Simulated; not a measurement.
A trace of molecular dynamics of a periodic cell of 19 atoms, H$_{11}$Cl$_{4}$O$_{4}$ (host H3ClO, host structure R3m, one H atom removed), cell charge -1.

These are results of DFT PBE, scalar-relativistic, plane waves, PAW, not measurements. Settings: cutoff 420 eV, k mesh 2x2x2, fermi-dirac smearing 0.05 eV, no spin polarisation.

* ensemble: NVT, Nosé–Hoover chain
* set temperature: 900 K
* thermostat: time constant 200 fs, chain length 3
* seed: 891576

```tsv
time (fs)	T (K)	potential energy less start (eV)	conserved less start (meV/atom)
0.0	900	0.000	0.00
6.8	488	0.978	0.96
13.5	622	0.647	-0.06
20.2	620	0.662	0.38
27.0	422	1.133	0.64
33.8	497	0.973	1.22
40.5	427	1.126	0.47
47.2	424	1.146	0.82
54.0	673	0.563	0.11
60.8	560	0.860	1.30
67.5	759	0.395	0.52
74.2	636	0.704	0.95
81.0	747	0.446	0.00
87.8	787	0.364	-0.25
94.5	412	1.277	1.04
101.2	521	1.026	0.50
108.0	531	1.034	1.19
114.8	483	1.153	0.68
121.5	515	1.106	1.02
128.2	602	0.919	0.77
135.0	686	0.741	0.25
141.8	651	0.856	0.62
148.5	642	0.907	0.80
155.2	569	1.115	1.31
162.0	731	0.754	0.63
```

Problem. Can this run be trusted? Judge the integration.

Solution. The conserved energy stayed within 1.7 meV per atom of its start (net change 0.39 meV per atom), so there is no drift, though single steps change it by up to 24 meV in the whole system, a sign of fast motions only just resolved. The mean temperature of the second half is 33 % below the set value. A run of 0.17 ps of so small a system gives no equilibrium averages. Limits of this set-up: charged cell in a uniform background, uncorrected. The time step was 0.75 fs.

Time of the run: 12 min on 1 thread of Arm Neoverse V2, with other jobs on the host, peak memory 0.51 GiB.
